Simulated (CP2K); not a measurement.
**C12H10 (acenaphthene): RM1**

What is the energy difference between two shapes of C12H10 (acenaphthene) at RM1? 

The results are computed with CP2K 2026.2.

4 further runs of the same task are left out: 1 that didn't finish, 3 set aside as unsound or not needed.

## Step 1: Starting point

C12H10: 22 atoms, total charge 0, spin state singlet. SMILES: `c1cc2c3c(cccc3c1)CC2`. The shape is that of a GFN2-xTB optimisation.

Some bond lengths: C1–C2 1.410 Å, C2–C3 1.367 Å, C3–C4 1.404 Å, C4–C5 1.404 Å, C5–C6 1.367 Å, C6–C7 1.410 Å, C7–C8 1.371 Å, C4–C9 1.402 Å, C8–C9 1.411 Å, C1–C10 1.372 Å, C9–C10 1.412 Å, C5–C11 1.504 Å, C3–C12 1.504 Å, C11–C12 1.550 Å, C1–H13 1.081 Å, C2–H14 1.080 Å. Some angles: C1–C2–C3 118.6°, C2–C1–C10 122.6°, C2–C3–C4 118.8°, C2–C3–C12 132.5°, C4–C3–C12 108.7°, C3–C4–C5 112.4°, C3–C4–C9 123.8°, C5–C4–C9 123.8°, C4–C5–C6 118.7°, C4–C5–C11 108.7°.

## Step 2: Energy and forces at RM1

File calc.inp:

```
&GLOBAL
   PROJECT calc
   RUN_TYPE ENERGY_FORCE
   PRINT_LEVEL MEDIUM
&END GLOBAL

&FORCE_EVAL
   METHOD Quickstep
   &DFT
      # Quickstep
      &QS
         METHOD RM1
         EPS_DEFAULT 1.0E-10
         &SE
            &COULOMB
               CUTOFF [angstrom] 50
               RC_RANGE [angstrom] 0
            &END COULOMB
            &EXCHANGE
               CUTOFF [angstrom] 50
               RC_RANGE [angstrom] 0
            &END EXCHANGE
         &END SE
      &END QS
      &POISSON
         PERIODIC NONE
         POISSON_SOLVER ANALYTIC
      &END POISSON
      # self-consistent field
      &SCF
         SCF_GUESS ATOMIC
         EPS_SCF 1.0E-06
         MAX_SCF 80
         ADDED_MOS 4
         &DIAGONALIZATION
            ALGORITHM STANDARD
         &END DIAGONALIZATION
         &MIXING
            METHOD DIRECT_P_MIXING
            ALPHA 0.4
         &END MIXING
      &END SCF
      &PRINT
         &MOMENTS
            PERIODIC F
            REFERENCE COM
            MAX_MOMENT 1
         &END MOMENTS
         &MO ON
            ENERGIES T
            OCCUPATION_NUMBERS T
            NDIGITS 6
            &EACH
               QS_SCF 0
            &END EACH
            ADD_LAST NUMERIC
         &END MO
         &HIRSHFELD OFF
         &END HIRSHFELD
      &END PRINT
   &END DFT
   &SUBSYS
      # vacuum box
      &CELL
         ABC 16.3 16.4 13.8
         PERIODIC NONE
      &END CELL
      &COORD
         C      9.583095     5.990925     7.521735
         C     10.325215     6.996735     6.869185
         C      9.756255     8.228605     6.707515
         C      8.457635     8.442445     7.196715
         C      8.005375     9.750715     6.960115
         C      6.753515    10.099635     7.382685
         C      5.967955     9.130685     8.039565
         C      6.410435     7.853585     8.272445
         C      7.697775     7.460325     7.847785
         C      8.314215     6.199475     7.998735
         C      9.086765    10.512775     6.245255
         C     10.248245     9.500255     6.073175
         H     10.040605     5.019365     7.645815
         H     11.321175     6.777935     6.512335
         H      6.355745    11.092035     7.226175
         H      4.978825     9.415175     8.370705
         H      5.777175     7.140425     8.780745
         H      7.778905     5.401025     8.492765
         H      9.398855    11.380635     6.829775
         H      8.730455    10.879925     5.280825
         H     11.159545     9.850265     6.562055
         H     10.483835     9.339925     5.019255
      &END COORD
   &END SUBSYS
   &PRINT
      &FORCES ON
      &END FORCES
   &END PRINT
&END FORCE_EVAL
```

Command:

```console
OMP_NUM_THREADS=1 cp2k.psmp calc.inp > calc.out
```

What it wrote:

```text
CP2K| version string:                                       CP2K version 2026.2
[...]
 GLOBAL| Method name                                                        CP2K
[...]
 GLOBAL| Run type                                                   ENERGY_FORCE
[...]
                             - Atoms:                                         22
[...]
                             - Spherical basis functions:                     58
[...]
 Number of electrons:                                                         58
[...]
     1 P_Mix/Diag. 0.40E+00    0.0     0.79174009       -41.8442871099 -4.18E+01
[...]
    20 DIIS/Diag.  0.77E-07    0.0     0.00000051       -60.4148479972 -3.21E-12
  *** SCF run converged in    20 steps ***
  Core-core repulsion energy [eV]:                           7732.89349922944166
  Core Hamiltonian energy [eV]:                             -2540.60013048721885
  Two-electron integral energy [eV]:                       -13672.52997646095537
  Electronic energy [eV]:                                   -9376.86511871769653
  Total energy [eV]:                                        -1643.97161948825442
  Atomic reference energy [eV]:                              1645.53436065678238
  Heat of formation [kcal/mol]:                                36.03767032097691
[...]
 SE_DIPOLE| Moment [Debye]         -0.34202381      -0.44220293       0.29378734
 SE_DIPOLE| Derivative [a.u.]       0.00000000       0.00000000       0.00000000
 ENERGY| Total FORCE_EVAL ( QS ) energy [hartree]            -60.414847997235086
 FORCES| Atomic forces [hartree/bohr]
 FORCES|   Atom     x               y               z               |f|
 FORCES|      1 -6.42527916E-03  3.70611988E-04  2.55828689E-03   6.92577774E-03
 FORCES|      2 -1.10404975E-03  1.17439323E-02 -3.32059327E-03   1.22541916E-02
 FORCES|      3  9.36456525E-03 -3.15207701E-03 -3.06193329E-03   1.03443756E-02
 FORCES|      4 -9.91081158E-03 -1.25385369E-02  8.39705582E-03   1.80540754E-02
 FORCES|      5 -4.74006592E-03  8.83174653E-03 -9.18449480E-04   1.00653624E-02
 FORCES|      6  1.11595738E-02  1.47327415E-03 -5.32847779E-03   1.24538869E-02
 FORCES|      7  1.47142281E-03 -6.62293280E-03  1.74273430E-03   7.00467321E-03
 FORCES|      8  1.05224273E-04  3.00068257E-03 -1.22809499E-03   3.24397678E-03
 FORCES|      9  1.04079195E-02  1.32822889E-02 -8.76613502E-03   1.90154965E-02
 FORCES|     10  2.84163461E-03  7.81995387E-04 -1.43790447E-03   3.27932513E-03
 FORCES|     11 -7.27302747E-03 -1.12085780E-02  6.98920095E-03   1.50790610E-02
 FORCES|     12 -9.07587594E-03 -9.93226947E-03  7.17035499E-03   1.52458352E-02
 FORCES|     13  4.25997440E-03 -8.31792675E-03  9.26277797E-04   9.39112761E-03
[...]
```

It took 0.26 s on 1 thread of Arm Neoverse V2, shared host.

## Step 3: The distorted shape, same level

File calc.inp:

```
&GLOBAL
   PROJECT calc
   RUN_TYPE ENERGY_FORCE
   PRINT_LEVEL MEDIUM
&END GLOBAL

&FORCE_EVAL
   METHOD QUICKSTEP
   &DFT
      CHARGE 0
      MULTIPLICITY 1
      # Quickstep
      &QS
         METHOD RM1
         EPS_DEFAULT 1.0E-10
         &SE
            &COULOMB
               CUTOFF [angstrom] 50
               RC_RANGE [angstrom] 0
            &END COULOMB
            &EXCHANGE
               CUTOFF [angstrom] 50
               RC_RANGE [angstrom] 0
            &END EXCHANGE
         &END SE
      &END QS
      &POISSON
         PERIODIC NONE
         POISSON_SOLVER ANALYTIC
      &END POISSON
      &SCF
         SCF_GUESS ATOMIC
         EPS_SCF 1.0E-06
         MAX_SCF 80
         ADDED_MOS 4
         &DIAGONALIZATION
            ALGORITHM STANDARD
         &END DIAGONALIZATION
         &MIXING
            METHOD DIRECT_P_MIXING
            ALPHA 0.4
         &END MIXING
      &END SCF
      # extra output
      &PRINT
         &MOMENTS
            PERIODIC F
            REFERENCE COM
            MAX_MOMENT 1
         &END MOMENTS
         &MO ON
            ENERGIES T
            OCCUPATION_NUMBERS T
            NDIGITS 6
            &EACH
               QS_SCF 0
            &END EACH
            ADD_LAST NUMERIC
         &END MO
         &HIRSHFELD OFF
         &END HIRSHFELD
      &END PRINT
   &END DFT
   &SUBSYS
      &CELL
         ABC [angstrom] 16.4 16.4 13.9
         PERIODIC NONE
      &END CELL
      &COORD
         C      9.710818     5.959849     7.634300
         C     10.350460     6.818607     7.000758
         C      9.929557     8.301092     6.754944
         C      8.730402     8.381385     7.247180
         C      8.053442     9.857104     7.168688
         C      6.856677    10.269050     7.493757
         C      5.968946     9.034538     8.244292
         C      6.449430     7.769254     8.363908
         C      7.818863     7.486074     7.924934
         C      8.297330     6.165852     8.084123
         C      9.188176    10.553726     6.328729
         C     10.305634     9.464746     6.304338
         H     10.080615     4.985203     7.915682
         H     11.379723     6.752799     6.766185
         H      6.317934    11.055092     7.420538
         H      5.020277     9.440322     8.560451
         H      5.926911     7.135410     8.889438
         H      7.858869     5.377441     8.539792
         H      9.430536    11.414796     6.964823
         H      8.854118    10.955388     5.366044
         H     11.219024     9.854646     6.894758
         H     10.549822     9.392586     5.010562
      &END COORD
   &END SUBSYS
   &PRINT
      &FORCES ON
      &END FORCES
   &END PRINT
&END FORCE_EVAL
```

Command:

```console
OMP_NUM_THREADS=1 cp2k.psmp -i calc.inp -o calc.out
```

What it wrote:

```text
CP2K| version string:                                       CP2K version 2026.2
[...]
 GLOBAL| Method name                                                        CP2K
[...]
 GLOBAL| Run type                                                   ENERGY_FORCE
[...]
                             - Atoms:                                         22
[...]
                             - Spherical basis functions:                     58
[...]
 Number of electrons:                                                         58
[...]
     1 P_Mix/Diag. 0.40E+00    0.0     0.79799488       -41.8778809495 -4.19E+01
[...]
    19 DIIS/Diag.  0.15E-06    0.0     0.00000041       -60.1842840362 -2.16E-12
  *** SCF run converged in    19 steps ***
  Core-core repulsion energy [eV]:                           7637.89721409455797
  Core Hamiltonian energy [eV]:                             -2535.79545175888416
  Two-electron integral energy [eV]:                       -13479.59883475264542
  Electronic energy [eV]:                                   -9275.59486913520777
  Total energy [eV]:                                        -1637.69765504064890
  Atomic reference energy [eV]:                              1645.53436065678238
  Heat of formation [kcal/mol]:                               180.71873902367358
[...]
 SE_DIPOLE| Moment [Debye]         -0.35437584      -0.44225142       0.00189854
 SE_DIPOLE| Derivative [a.u.]       0.00000000       0.00000000       0.00000000
 ENERGY| Total FORCE_EVAL ( QS ) energy [hartree]            -60.184284036185517
 FORCES| Atomic forces [hartree/bohr]
 FORCES|   Atom     x               y               z               |f|
 FORCES|      1 -1.31649853E-01 -8.85407102E-02  7.91839891E-02   1.77316793E-01
 FORCES|      2  8.92717863E-02  1.78422898E-01 -7.96075358E-02   2.14805824E-01
 FORCES|      3 -3.20167833E-02 -2.45220377E-01  7.05643981E-02   2.57172009E-01
 FORCES|      4 -1.91618802E-01  7.38503187E-02  7.35492041E-02   2.18130971E-01
 FORCES|      5  8.18694183E-02 -4.75062072E-02 -5.59518798E-02   1.09954783E-01
 FORCES|      6  6.19206958E-03 -1.74167298E-01  5.72304510E-02   1.83433677E-01
 FORCES|      7  5.61669153E-02  3.92248636E-02 -3.98708946E-02   7.92653805E-02
 FORCES|      8  5.96489586E-02  1.16752213E-01 -4.86634246E-02   1.39847082E-01
 FORCES|      9  2.27806864E-02 -6.79899548E-02 -8.20128224E-03   7.21723954E-02
 FORCES|     10  5.98491715E-02  9.38901767E-02 -4.00099647E-02   1.18313507E-01
 FORCES|     11 -3.32869469E-02 -2.14207720E-02  5.23935767E-02   6.56654946E-02
 FORCES|     12  1.17555084E-01  1.84992610E-01 -1.54277289E-01   2.68035344E-01
 FORCES|     13  8.63968229E-03 -1.03945077E-02 -1.16616825E-03   1.35664973E-02
[...]
```

Run time: 0.26 s. Hardware: 1 thread of Arm Neoverse V2, shared host.

## Step 4: Outcome

Level: RM1.

| quantity | value |
| --- | --- |
| first shape: total energy | -60.41485 Eh |
| first shape: dipole moment | 0.63 D |
| first shape: HOMO energy | -8.32 eV |
| first shape: LUMO energy | -0.03 eV |
| first shape: HOMO–LUMO gap | 8.29 eV |
| first shape: heat of formation at this unrelaxed shape | 36.0 kcal/mol |
| first shape: largest force on an atom | 0.978 eV/Å |
| distorted shape: total energy | -60.18428 Eh |
| distorted shape: dipole moment | 0.57 D |
| distorted shape: HOMO energy | -8.32 eV |
| distorted shape: LUMO energy | 0.00 eV |
| distorted shape: HOMO–LUMO gap | 8.33 eV |
| distorted shape: heat of formation at this unrelaxed shape | 180.7 kcal/mol |
| distorted shape: largest force on an atom | 13.783 eV/Å |
| energy change with the atoms displaced | 6.274 eV |

What this shows: With the atoms displaced the energy rises by 6.27 eV (145 kcal/mol). The first shape isn't relaxed at this level, so the change isn't measured from a minimum. The largest force (first shape) is 0.98 eV/Å: the shape isn't a stationary point for this species at this level.
